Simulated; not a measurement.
**Ga6C: one candidate of a structure search**

The task: take a trial cell of Ga6C to zero force and stress.

Method: DFT PBE, scalar-relativistic, plane waves, PAW.

## Step 1: Starting point

It takes space group Pm-3m (No. 221, cubic). The conventional cell has a = 5.013 Å, b = 5.013 Å, c = 5.013 Å, α = 90.00°, β = 90.00°, γ = 90.00°. Ga (site symmetry 4mm) is surrounded by 5 Ga at 2.01 to 2.13 Å. C (site symmetry m-3m) is surrounded by 24 Ga at 3.68 Å.

Coordinates:

```xyz
7
Lattice="5.0135 0.0000 0.0000 0.0000 5.0135 0.0000 0.0000 0.0000 5.0135" Properties=species:S:1:pos:R:3 pbc="T T T"
Ga    2.5067    2.5067    1.0027
Ga    2.5067    2.5067    4.0108
Ga    1.0027    2.5067    2.5067
Ga    4.0108    2.5067    2.5067
Ga    2.5067    1.0027    2.5067
Ga    2.5067    4.0108    2.5067
C     0.0000    0.0000    0.0000
```

Recipe of the guess: species swapped into a database cell of CaB6 (Pm-3m, No. 221), with C on the Ca sites and Ga on the B sites. Lengths come from tabulated atomic sizes and are only a guess.

## Step 2: A first look at the guess

Input file input.yaml:

```yaml
crystal:
  lattice:
    - [5.01345655, 0.0, 0.0]
    - [0.0, 5.01345655, 0.0]
    - [0.0, 0.0, 5.01345655]
  atoms:
    - { symbol: Ga, position: [0.5, 0.5, 0.2] }
    - { symbol: Ga, position: [0.5, 0.5, 0.8] }
    - { symbol: Ga, position: [0.2, 0.5, 0.5] }
    - { symbol: Ga, position: [0.8, 0.5, 0.5] }
    - { symbol: Ga, position: [0.5, 0.2, 0.5] }
    - { symbol: Ga, position: [0.5, 0.8, 0.5] }
    - { symbol: C, position: [0.0, 0.0, 0.0] }
basis:
  ecutwfc: 420
kpoints:
  mp_grid: { grid: [4, 4, 4] }
hamiltonian:
  xc: pbe
scf:
  occupations: { method: gaussian, width: 0.1 }
  lower_state_search: "off"
output:
  forces: true
  stress: true
  eigenvalues: true
```

On the command line:

```console
> dft run input.yaml --threads 1 --pin off --max-ram 2048MiB --backend cpu --events-out ev --progress --plain --runs-dir out
```

Log, shortened:

```text
[...]
SCF converged after 7 iterations
Free energy (F): -22926.812210 eV
[...]
E sigma→0 (E₀):  -22926.797010 eV
Entropy (-TS):   -0.030399 eV (-4.343 meV/atom)
Fermi energy:    8.056848 eV
[...]
--- Forces (eV/Å), atoms counted from 1 ---
  atom   1  Ga     0.00000000     0.00000000    -6.43775395
  atom   2  Ga     0.00000000     0.00000000     6.43775395
  atom   3  Ga    -6.43775395    -0.00000000     0.00000000
  atom   4  Ga     6.43775395     0.00000000     0.00000000
  atom   5  Ga     0.00000000    -6.43775395     0.00000000
  atom   6  Ga     0.00000000     6.43775395     0.00000000
  atom   7  C     -0.00000000     0.00000000    -0.00000000
[...]
--- Stress (GPa, compression-positive) ---
       63.383144      -0.000000       0.000000
        0.000000      63.383144      -0.000000
        0.000000      -0.000000      63.383144
  P = ⅓ Tr σ = 63.3831 GPa (633.831 kbar)
--- Band table (eV; the first three rows and the last of 10) ---
[...]
```

It took 3.6 s on 1 thread of Arm Neoverse V2, shared host; peak memory 0.37 GiB.

Read-out: pressure 63.4 GPa, largest force 6.44 eV/Å, gap on this mesh none (metal). A guess like this is first relaxed loosely on the coarse mesh.

## Step 3: Spin check on a coarse mesh

input.yaml, as its differences from that of step 2:

```diff
@@ -12,3 +12,3 @@
     - { symbol: Ga, position: [0.5, 0.8, 0.5] }
-    - { symbol: C, position: [0.0, 0.0, 0.0] }
+    - { symbol: C, position: [0.0, 0.0, 0.0], spin: 1.0 }
 basis:
@@ -26 +26,4 @@
   eigenvalues: true
+  populations: true
+magnetization:
+  spin_polarized: true
```

On the command line:

```console
> dft run input.yaml --threads 1 --pin off --max-ram 2048MiB --backend cpu --events-out ev --progress --plain --runs-dir out
```

Log, shortened:

```text
[...]
SCF converged after 14 iterations
Magnetization: 1.2294 μB (41.6147 up, 40.3853 down)
Absolute magnetization: 2.3785 μB (∫|ρ↑−ρ↓|, with the PAW one-centre terms)
Spin contamination: 0.4520 ħ² per cell (⟨S²⟩ above its minimum at these occupations)
[...]
Free energy (F): -22927.276211 eV
[...]
E sigma→0 (E₀):  -22927.266073 eV
Entropy (-TS):   -0.020278 eV (-2.897 meV/atom)
Fermi energy:    7.964264 eV
[...]
--- Forces (eV/Å), atoms counted from 1 ---
  atom   1  Ga    -0.00000000     0.00000000    -6.32847640
  atom   2  Ga     0.00000000     0.00000000     6.32847640
  atom   3  Ga    -6.32847640     0.00000000     0.00000000
  atom   4  Ga     6.32847640    -0.00000000     0.00000000
  atom   5  Ga    -0.00000000    -6.32847640     0.00000000
  atom   6  Ga     0.00000000     6.32847640     0.00000000
  atom   7  C     -0.00000000    -0.00000000    -0.00000000
[...]
--- Stress (GPa, compression-positive) ---
       64.275780      -0.000000       0.000000
       -0.000000      64.275780       0.000000
        0.000000      -0.000000      64.275780
  P = ⅓ Tr σ = 64.2758 GPa (642.758 kbar)
--- Band table (eV; the first three rows and the last of 20) ---
[...]
--- Löwdin populations: 7 sites ---
  site symbol       q [e]    m [muB]
     0     Ga     12.9349    -0.1001
     1     Ga     12.9349    -0.1001
     2     Ga     12.9349    -0.1001
     3     Ga     12.9349    -0.1001
     4     Ga     12.9349    -0.1001
     5     Ga     12.9349    -0.1001
     6      C      4.0956     1.8369
  spilling = 0.003600 (of n_electrons = 82.000000)
```

It took 12 s on 1 thread of Arm Neoverse V2, shared host; peak memory 0.41 GiB.

Per atom:

| atom | moment in the atom's sphere (μB) | Löwdin electrons |
| --- | --- | --- |
| Ga1 | -0.02 | 12.93 |
| Ga2 | -0.02 | 12.93 |
| Ga3 | -0.02 | 12.93 |
| Ga4 | -0.02 | 12.93 |
| Ga5 | -0.02 | 12.93 |
| Ga6 | -0.02 | 12.93 |
| C7 | 1.70 | 4.10 |

The Löwdin counts miss 0.30 of the 82 electrons, which the atomic orbitals do not span, so they are no charges.

The same cell is solved with trial moments on C. The largest site moment that stays is 1.70 μB and the cell's total 1.23 μB. The workflow keeps spin only above 0.25 μB on a site, so spin is kept from here on.

## Step 4: A loose first relaxation

input.yaml, as its differences from that of step 3:

```diff
@@ -29 +29,6 @@
   spin_polarized: true
+relax:
+  adjacent_minimum: "off"
+  f_tol: 0.04
+  max_steps: 70
+  cell: { stress_tol: 0.4 }
```

On the command line:

```console
> dft run input.yaml --threads 1 --pin off --max-ram 2048MiB --backend cpu --events-out ev --progress --plain --runs-dir out
```

Log:

```text
Warning: RAYON_NUM_THREADS=1 ignored (pool sized by the plan → 1); use --threads N
Engine: dft, aarch64-unknown-linux-gnu
Pseudopotentials: kind: paw
Pseudopotential: Ga, paw, valence charge 13, recommended cutoff 420 eV (normal), Ga.paw
Pseudopotential: C, paw, valence charge 4, recommended cutoff 420 eV (normal), C.paw
Functional definition: PBE
  parameter kappa = 0.804
  parameter beta = 0.06672455060314922
  exchange = pbe_x(kappa = kappa, mu = beta*pi^2/3)
  correlation = pbe_c(beta = beta)
Crystal: 7 atoms, lattice volume = 126.012 Å³
Basis set: ecut = 420 eV, 2517 PW (Γ), exchange–correlation on 72×72×72 points (8 copies of the dense FFT grid, shifted against one another)
Bands: 50, of which v1, the nominal top of the filled ones, is band 41 counted from 1 (40 counted from 0)
Symmetry: 48 space group operations
Space group: Pm-3m (ITA 221), of the structure as read, at distance tolerance 5.0e-5 Å
Magnetic group: BNS 221.92 (UNI 1594), of the structure as read, at distance tolerance 5.0e-5 Å
k-points: 10 of 64
Non-local potential: Ga, projectors of the file, l = 0: 2, l = 1: 2, l = 2: 3, l = 3: 1
Non-local potential: C, projectors of the file, l = 0: 2, l = 1: 2, l = 2: 1
PAW form: soft (Blöchl's): semilocal exchange-correlation on the pseudo side does not see the compensation charge
PAW one-centre angular grid: Ga, 590 points (default); XC on 64 Gauss nodes
PAW one-centre angular grid: C, 110 points (default); XC on 64 Gauss nodes
Starting moments: Σ|m| = 1 μB on 1 of 7 sites
Initial wavefunctions: pseudopotential atomic-orbital guess
Functional: x = pbe(κ = 0.804, μ = 0.2195149727645171), c = pbe(β = 0.06672455060314922)
SCF iter   1: F=—  HF=-22933.570239 eV  |F-HF|=—  |Δ(HF+E_count)|=         —  Δρ=6.16e-2 (↑6.16e-2 ↓3.76e-2)  dr2=3.67e1  dr2_m=3.06e-1  M=0.000 μB ∫|m|=0.093 μB  β_m=0.30  ethr=3.10e-3  ⟨swp⟩=7.0  Hψ=4327  notcnv=0
preconditioner: auto → Resta (q_TF=auto, 2.540 Å⁻¹)  ε∞=3.9  [insulator: Δε(μ)=0.765 eV  Ē_g=17.574 eV  σ=0.100 eV  W_gap=1.00  n_scr=32 (ndim 8)  ℏωp=30.0 eV  f_vac=0.020  D(μ)=0.00/eV (n_scr^D=0)  ε∞_Penn≈3.9]
spin=Collinear: Resta preconditioning applied to the charge; magnetization (m = ρ↑ − ρ↓) channel mixes plain (no charge-response kernel on spin).
SCF iter   2: F=—  HF=-22927.527681 eV  |F-HF|=—  |Δ(HF+E_count)|=    6.04e0  Δρ=1.96e-2 (↑1.96e-2 ↓1.95e-2)  dr2=2.17e0  dr2_m=1.09e-1  M=1.084 μB ∫|m|=1.396 μB  β_m=1.00  ethr=3.10e-3  ⟨swp⟩=3.0  Hψ=1608  notcnv=0  defer=44
SCF iter   3: F=—  HF=-22927.412104 eV  |F-HF|=—  |Δ(HF+E_count)|=   1.16e-1  Δρ=2.58e-2 (↑2.58e-2 ↓9.97e-3)  dr2=1.55e0  dr2_m=1.78e-1  M=1.453 μB ∫|m|=2.220 μB  β_m=1.00  ethr=2.65e-3  ⟨swp⟩=2.2  Hψ=1288  notcnv=0  defer=38
SCF iter   4: F=—  HF=-22930.651845 eV  |F-HF|=—  |Δ(HF+E_count)|=    3.24e0  Δρ=7.36e-2 (↑7.36e-2 ↓1.65e-2)  dr2=2.68e1  dr2_m=1.08e0  M=0.002 μB ∫|m|=0.308 μB  β_m=0.30  ethr=1.89e-3  ⟨swp⟩=3.8  Hψ=1817  notcnv=0  defer=40
SCF iter   5: F=—  HF=-22927.189066 eV  |F-HF|=—  |Δ(HF+E_count)|=    3.46e0  Δρ=6.68e-3 (↑6.68e-3 ↓4.75e-3)  dr2=4.99e-2  dr2_m=3.27e-2  M=1.232 μB ∫|m|=2.083 μB  β_m=1.00  ethr=1.89e-3  ⟨swp⟩=3.0  Hψ=1606  notcnv=0  defer=41
SCF iter   6: F=—  HF=-22927.242818 eV  |F-HF|=—  |Δ(HF+E_count)|=   5.38e-2  Δρ=3.83e-3 (↑3.83e-3 ↓1.85e-3)  dr2=2.34e-2  dr2_m=7.11e-3  M=1.242 μB ∫|m|=2.308 μB  β_m=1.00  ethr=6.08e-5  ⟨swp⟩=2.2  Hψ=1507  notcnv=0  defer=36
SCF iter   7: F=—  HF=-22927.262324 eV  |F-HF|=—  |Δ(HF+E_count)|=   1.95e-2  Δρ=2.30e-3 (↑2.30e-3 ↓4.70e-4)  dr2=1.75e-2  dr2_m=1.56e-3  M=1.243 μB ∫|m|=2.397 μB  β_m=0.30  ethr=2.85e-5  ⟨swp⟩=2.0  Hψ=1208  notcnv=0  defer=36
Mixer restart at iter 7: flushing history
spin-set hold released at iteration 7 (site moments contracting): the magnetisation degrees of freedom join the quasi-Newton model from the next iteration; the mixer history was flushed
SCF iter   8: F=—  HF=-22927.268565 eV  |F-HF|=—  |Δ(HF+E_count)|=   6.24e-3  Δρ=4.57e-4 (↑4.57e-4 ↓4.31e-4)  dr2=1.38e-3  dr2_m=3.29e-5  M=1.229 μB ∫|m|=2.347 μB  β_m=0.35  ethr=2.13e-5  ⟨swp⟩=1.6  Hψ=1054  notcnv=0  defer=36
SCF iter   9: F=—  HF=-22927.272700 eV  |F-HF|=—  |Δ(HF+E_count)|=   4.14e-3  Δρ=5.87e-4 (↑5.87e-4 ↓2.79e-4)  dr2=1.08e-3  dr2_m=1.15e-4  M=1.232 μB ∫|m|=2.370 μB  β_m=0.64  ethr=1.68e-6  ⟨swp⟩=2.0  Hψ=1134  notcnv=0  defer=36
SCF iter  10: F=—  HF=-22927.276175 eV  |F-HF|=—  |Δ(HF+E_count)|=   3.47e-3  Δρ=9.21e-5 (↑9.21e-5 ↓8.95e-5)  dr2=5.73e-5  dr2_m=1.66e-6  M=1.229 μB ∫|m|=2.373 μB  β_m=0.82  ethr=1.32e-6  ⟨swp⟩=2.0  Hψ=1148  notcnv=0  defer=36
SCF iter  11: F=—  HF=-22927.276207 eV  |F-HF|=—  |Δ(HF+E_count)|=   3.23e-5  Δρ=3.97e-5 (↑3.97e-5 ↓3.44e-5)  dr2=1.01e-5  dr2_m=8.94e-8  M=1.229 μB ∫|m|=2.374 μB  β_m=0.73  ethr=6.98e-8  ⟨swp⟩=2.8  Hψ=1829  notcnv=0  defer=36
SCF iter  12: F=—  HF=-22927.276211 eV  |F-HF|=—  |Δ(HF+E_count)|=   3.95e-6  Δρ=1.67e-5 (↑1.67e-5 ↓1.40e-5)  dr2=9.53e-7  dr2_m=4.72e-8  M=1.229 μB ∫|m|=2.375 μB  β_m=0.65  ethr=1.23e-8  ⟨swp⟩=2.0  Hψ=1770  notcnv=0  defer=36
SCF iter  13: F=—  HF=-22927.276211 eV  |F-HF|=—  |Δ(HF+E_count)|=   2.38e-7  Δρ=6.24e-6 (↑6.24e-6 ↓5.96e-6)  dr2=1.01e-7  dr2_m=2.09e-8  M=1.229 μB ∫|m|=2.375 μB  β_m=0.82  ethr=1.16e-9  ⟨swp⟩=2.0  Hψ=1768  notcnv=0  defer=36
SCF iter  14: F=-22927.276211 eV  HF=-22927.276211 eV  |F-HF|=8.65e-9  |Δ(HF+E_count)|=   3.49e-7  Δρ=1.55e-6 (↑1.55e-6 ↓1.07e-6)  dr2=6.76e-9  dr2_m=9.71e-10  M=1.229 μB ∫|m|=2.375 μB  ethr=1.22e-10  ⟨swp⟩=11.1  Hψ=4073  notcnv=0
SCF 1 converged in 14 iterations: F = -22927.276211 eV  dr2 = 6.76e-9
relax step   1: F+E_penalty+E_count = -22927.27621135 eV  Δ(F+E_penalty+E_count) = +0.000e0 eV  max|allowed force component| = 6.328e0 eV/Å  Δτ_max = 0.0000 Å  P = +64.276 GPa  Ω = 126.012 Å³  (14 SCF iters, dr2 threshold 1.00e-7 eV, accepted)
[... from here on, the SCF cycles and remarks between the steps are left out ...]
relax step   2: F+E_penalty+E_count = -22933.54912435 eV  Δ(F+E_penalty+E_count) = -6.273e0 eV  max|allowed force component| = 2.516e0 eV/Å  Δτ_max = 0.0178 Å  P = +34.157 GPa  Ω = 145.605 Å³  energy of the carried Pulay correction = -1.240e-2 eV  (10 SCF iters, dr2 threshold 7.00e-7 eV, accepted)
relax step   3: F+E_penalty+E_count = -22936.88646336 eV  Δ(F+E_penalty+E_count) = -3.337e0 eV  max|allowed force component| = 1.105e0 eV/Å  Δτ_max = 0.0065 Å  P = +16.642 GPa  Ω = 166.907 Å³  energy of the carried Pulay correction = -2.402e-2 eV  (12 SCF iters, dr2 threshold 7.00e-7 eV, accepted)
relax step   4: F+E_penalty+E_count = -22938.37978583 eV  Δ(F+E_penalty+E_count) = -1.493e0 eV  max|allowed force component| = 3.855e-1 eV/Å  Δτ_max = 0.0044 Å  P = +4.534 GPa  Ω = 190.137 Å³  energy of the carried Pulay correction = -3.495e-2 eV  (13 SCF iters, dr2 threshold 7.00e-7 eV, accepted)
relax step   5: F+E_penalty+E_count = -22938.52794367 eV  Δ(F+E_penalty+E_count) = -1.482e-1 eV  max|allowed force component| = 1.456e-1 eV/Å  Δτ_max = 0.0029 Å  P = +0.050 GPa  Ω = 200.547 Å³  energy of the carried Pulay correction = -3.935e-2 eV  (13 SCF iters, dr2 threshold 7.00e-7 eV, accepted)
relax step   6: F+E_penalty+E_count = -22938.52904585 eV  Δ(F+E_penalty+E_count) = -1.102e-3 eV  max|allowed force component| = 7.220e-2 eV/Å  Δτ_max = 0.0015 Å  P = -0.018 GPa  Ω = 200.687 Å³  energy of the carried Pulay correction = -3.941e-2 eV  (8 SCF iters, dr2 threshold 7.00e-7 eV, accepted)
relax step   7: F+E_penalty+E_count = -22938.52945200 eV  Δ(F+E_penalty+E_count) = -4.062e-4 eV  max|allowed force component| = 2.347e-4 eV/Å  Δτ_max = 0.0015 Å  P = -0.001 GPa  Ω = 200.628 Å³  energy of the carried Pulay correction = -3.939e-2 eV  (7 SCF iters, dr2 threshold 3.26e-7 eV, accepted)
relax step   8: F+E_penalty+E_count = -22939.08756353 eV  Δ(F+E_penalty+E_count) = -5.581e-1 eV  max|allowed force component| = 5.646e-2 eV/Å  Δτ_max = 0.0000 Å  P = +4.419 GPa  Ω = 200.628 Å³  stress off target by 4.42e0 GPa  SCF on the basis re-selected at this cell (its energy is not comparable with the rows above)  (15 SCF iters)
relax step   9: F+E_penalty+E_count = -22939.30488849 eV  Δ(F+E_penalty+E_count) = -2.173e-1 eV  max|allowed force component| = 1.572e-2 eV/Å  Δτ_max = 0.0022 Å  P = +2.236 GPa  Ω = 211.431 Å³  energy of the carried Pulay correction = -4.184e-3 eV  (11 SCF iters, dr2 threshold 7.00e-7 eV, accepted)
relax step  10: F+E_penalty+E_count = -22939.39339313 eV  Δ(F+E_penalty+E_count) = -8.850e-2 eV  max|allowed force component| = 4.720e-2 eV/Å  Δτ_max = 0.0041 Å  P = -0.215 GPa  Ω = 228.560 Å³  energy of the carried Pulay correction = -1.434e-2 eV  (12 SCF iters, dr2 threshold 7.00e-7 eV, accepted)
relax step  11: F+E_penalty+E_count = -22939.39607496 eV  Δ(F+E_penalty+E_count) = -2.682e-3 eV  max|allowed force component| = 1.136e-2 eV/Å  Δτ_max = 0.0013 Å  P = -0.018 GPa  Ω = 226.891 Å³  energy of the carried Pulay correction = -1.316e-2 eV  (9 SCF iters, dr2 threshold 1.39e-7 eV, accepted)
relax step  12: F+E_penalty+E_count = -22939.40671289 eV  Δ(F+E_penalty+E_count) = -1.064e-2 eV  max|allowed force component| = 1.083e-2 eV/Å  Δτ_max = 0.0000 Å  P = -0.046 GPa  Ω = 226.891 Å³  stress off target by 4.65e-2 GPa  SCF on the basis re-selected at this cell (its energy is not comparable with the rows above)  (11 SCF iters)
basis re-selected at this cell: Δ(F+E_penalty+E_count) = -1.064e-2 eV, ΔP = -0.028 GPa vs the last step (what re-selecting the basis moved, of the pressure what is left beyond the Pulay correction that the steps carried, after the strain that the cell walked since its last selection, with what the two solves' SCF thresholds leave and, on support functions, any second-order correction that the steps lacked; it is no measure of the basis error at this ecutwfc). The dense FFT grid was sized anew with the basis: this SCF ran on 45×45×45 points, the steps before it on 40×40×40, so part of this shift can come from that change (see relax.cell in the input reference). This SCF's stress stands 4.65e-2 GPa from its target on what of the cell is left free (relax.cell.stress_tol is 4.00e-1 GPa) and its largest allowed force component is 1.08e-2 eV/Å (relax.f_tol is 4.00e-2 eV/Å): within both
SCF converged after 11 iterations
Magnetization: 1.4722 μB (41.7361 up, 40.2639 down)
Absolute magnetization: 2.7971 μB (∫|ρ↑−ρ↓|, with the PAW one-centre terms)
Spin contamination: 0.6174 ħ² per cell (⟨S²⟩ above its minimum at these occupations)
Per-site moments (μB) at R_I (Å): [(-0.029126075928605416, 0.9767514350844458), (-0.02912607592860521, 0.9767514350844458), (-0.029126075928605145, 0.9767514350844458), (-0.02912607592860523, 0.9767514350844458), (-0.02912607592860448, 0.9767514350844458), (-0.029126075928604618, 0.9767514350844458), (2.0575754465970837, 1.8448393893066555)]
Free energy (F): -22939.406713 eV
Harris-Foulkes:  -22939.406713 eV  (|F-HF|=2.00e-9)
Internal energy: -22939.363487 eV  (E = F + TS)
E sigma→0 (E₀):  -22939.385100 eV
Entropy (-TS):   -0.043225 eV (-6.175 meV/atom)
Fermi energy:    2.565102 eV
--- Per-component energies (eV) ---
  E_band       = -752.135819
  E_kinetic    = 762.553807
  E_local      = -17218.227654  (includes V_loc(G=0)·N_el)
  E_nonlocal   = 2564.221527
  E_hartree    = 7990.843987
  E_xc         = -455.414656
  E_vxc        = -396.566938  (∫ρ·V_xc dr)
  E_paw        = -12015.073243  (= ΣΔE_a)
  E_vpaw       = -2445.805659  (= ΣTr[D̂ρ^β])
  E_aug_tail   = -0.000720  (compensation charges beyond the density's cutoff)
  E_ewald      = -4568.266536
  E_smearing   = -0.043225  (= −TS)
  E_closure    = -0.000000  (closes the sum)
  Σ components = -22939.406713   (vs F -22939.406713, Δ=0.00e0)
--- Forces (eV/Å), atoms counted from 1 ---
  atom   1  Ga     0.00000000    -0.00000000    -0.01083184
  atom   2  Ga    -0.00000000     0.00000000     0.01083184
  atom   3  Ga    -0.01083184     0.00000000     0.00000000
  atom   4  Ga     0.01083184    -0.00000000    -0.00000000
  atom   5  Ga    -0.00000000    -0.01083184     0.00000000
  atom   6  Ga     0.00000000     0.01083184    -0.00000000
  atom   7  C      0.00000000     0.00000000     0.00000000
  max |Σ_I F_I| component: 4.63e-18 eV/Å
--- Stress (GPa, compression-positive) ---
       -0.046450       0.000000      -0.000000
        0.000000      -0.046450       0.000000
       -0.000000       0.000000      -0.046450
  P = ⅓ Tr σ = -0.0465 GPa (-0.465 kbar)
--- Band table (eV; the first three rows and the last of 20) ---
  k-point 0 ↑: bands = ["-12.5859", "-12.2648", "-12.2648", "-12.2648", "-12.2148", "-12.2148", "-12.1739", "-12.1739", "-12.1739", "-12.1677", "-12.1677", "-12.1677", "-12.1460", "-12.1460", "-12.1383", "-11.9941", "-11.9941", "-11.9941", "-11.9442", "-11.9442", "-11.9285", "-11.9285", "-11.9285", "-11.8913", "-11.7637", "-11.7637", "-11.7637", "-11.6990", "-11.6990", "-11.6990", "-7.0438", "-6.1421", "-2.4212", "-2.4212", "-2.0545", "-2.0545", "-2.0545", "-0.3090", "2.2485", "2.2485", "2.2485", "3.5487", "3.5487", "3.5487", "5.0135", "5.0135", "5.0135", "6.1092", "6.1092", "6.1092"]
[... 3 lines left out ...]
--- Relaxed structure (10 steps of the walk, 10 accepted, 2 SCFs on fresh bases) ---
  F+E_penalty+E_count = -22939.40671289 eV   max|allowed force component| = 1.083e-2 eV/Å   (the final SCF, on the basis selected at the relaxed cell)
  cell:  # Å, volume = 226.8911 Å³
    - [6.099194996854304, 5.727635407526623e-33, -1.2638915260041246e-34]
    - [4.1868914520168344e-33, 6.099194996854304, -1.6049416203226964e-34]
    - [3.982261395425691e-33, 5.135813185032629e-34, 6.099194996854304]
  atoms:
    - { symbol: Ga, position: [0.5, 0.5, 0.1941143272261859] }
    - { symbol: Ga, position: [0.5, 0.5, 0.8058856727738142] }
    - { symbol: Ga, position: [0.1941143272261859, 0.5, 0.5] }
    - { symbol: Ga, position: [0.8058856727738142, 0.5, 0.5] }
    - { symbol: Ga, position: [0.5, 0.1941143272261859, 0.5] }
    - { symbol: Ga, position: [0.5, 0.8058856727738142, 0.5] }
    - { symbol: C, position: [-2.9771789024482675e-33, -1.9772198039714423e-19, -1.2975504963562573e-19] }
--- Löwdin populations: 7 sites ---
  site symbol       q [e]    m [muB]
     0     Ga     12.9346    -0.1064
     1     Ga     12.9346    -0.1064
     2     Ga     12.9346    -0.1064
     3     Ga     12.9346    -0.1064
     4     Ga     12.9346    -0.1064
     5     Ga     12.9346    -0.1064
     6      C      4.1610     2.1240
  spilling = 0.002821 (of n_electrons = 82.000000)
```

Wall time 2.5 min (1 thread of Arm Neoverse V2, shared host); peak memory 0.57 GiB.

Relaxation path:

| step | energy from step 1 (eV/cell) | largest force component (eV/Å) | pressure (GPa) | volume (Å³) |
| --- | --- | --- | --- | --- |
| 1 | 0.0000 | 6.3285 | 64.28 | 126.01 |
| 2 | -6.2729 | 2.5157 | 34.16 | 145.61 |
| 3 | -9.6103 | 1.1054 | 16.64 | 166.91 |
| 4 | -11.1036 | 0.3855 | 4.53 | 190.14 |
| 5 | -11.2517 | 0.1456 | 0.05 | 200.55 |
| 6 | -11.2528 | 0.0722 | -0.02 | 200.69 |
| 7 | -11.2532 | 0.0002 | 0.00 | 200.63 |
| 8 | -11.8114 | 0.0565 | 4.42 | 200.63 |
| 9 | -12.0287 | 0.0157 | 2.24 | 211.43 |
| 10 | -12.1172 | 0.0472 | -0.21 | 228.56 |
| 11 | -12.1199 | 0.0114 | -0.02 | 226.89 |
| 12 | -12.1305 | 0.0108 | -0.05 | 226.89 |

Step 1 is the start. Steps 8, 12 each repeat the geometry before them on a plane-wave basis chosen anew, so the energy can jump there without any move.

|  | before | after | change |
| --- | --- | --- | --- |
| a (Å) | 5.013 | 6.099 | +21.7 % |
| b (Å) | 5.013 | 6.099 | +21.7 % |
| c (Å) | 5.013 | 6.099 | +21.7 % |
| volume (Å³/atom) | 18.00 | 32.41 | +80.1 % |
| shortest distance (Å) | 2.005 | 2.368 | +18.1 % |
| space group (0.01 Å) | Pm-3m | Pm-3m | same |

Forces and stress were held to the start's 48 operations: a distortion of lower symmetry was not tested.

Site by site:

| atom | moment in the atom's sphere (μB) | Löwdin electrons |
| --- | --- | --- |
| Ga1 | -0.03 | 12.93 |
| Ga2 | -0.03 | 12.93 |
| Ga3 | -0.03 | 12.93 |
| Ga4 | -0.03 | 12.93 |
| Ga5 | -0.03 | 12.93 |
| Ga6 | -0.03 | 12.93 |
| C7 | 2.06 | 4.16 |

The Löwdin counts miss 0.23 of the 82 electrons, which the atomic orbitals do not span, so they are no charges.

(Part 1 of 2 ends here.)
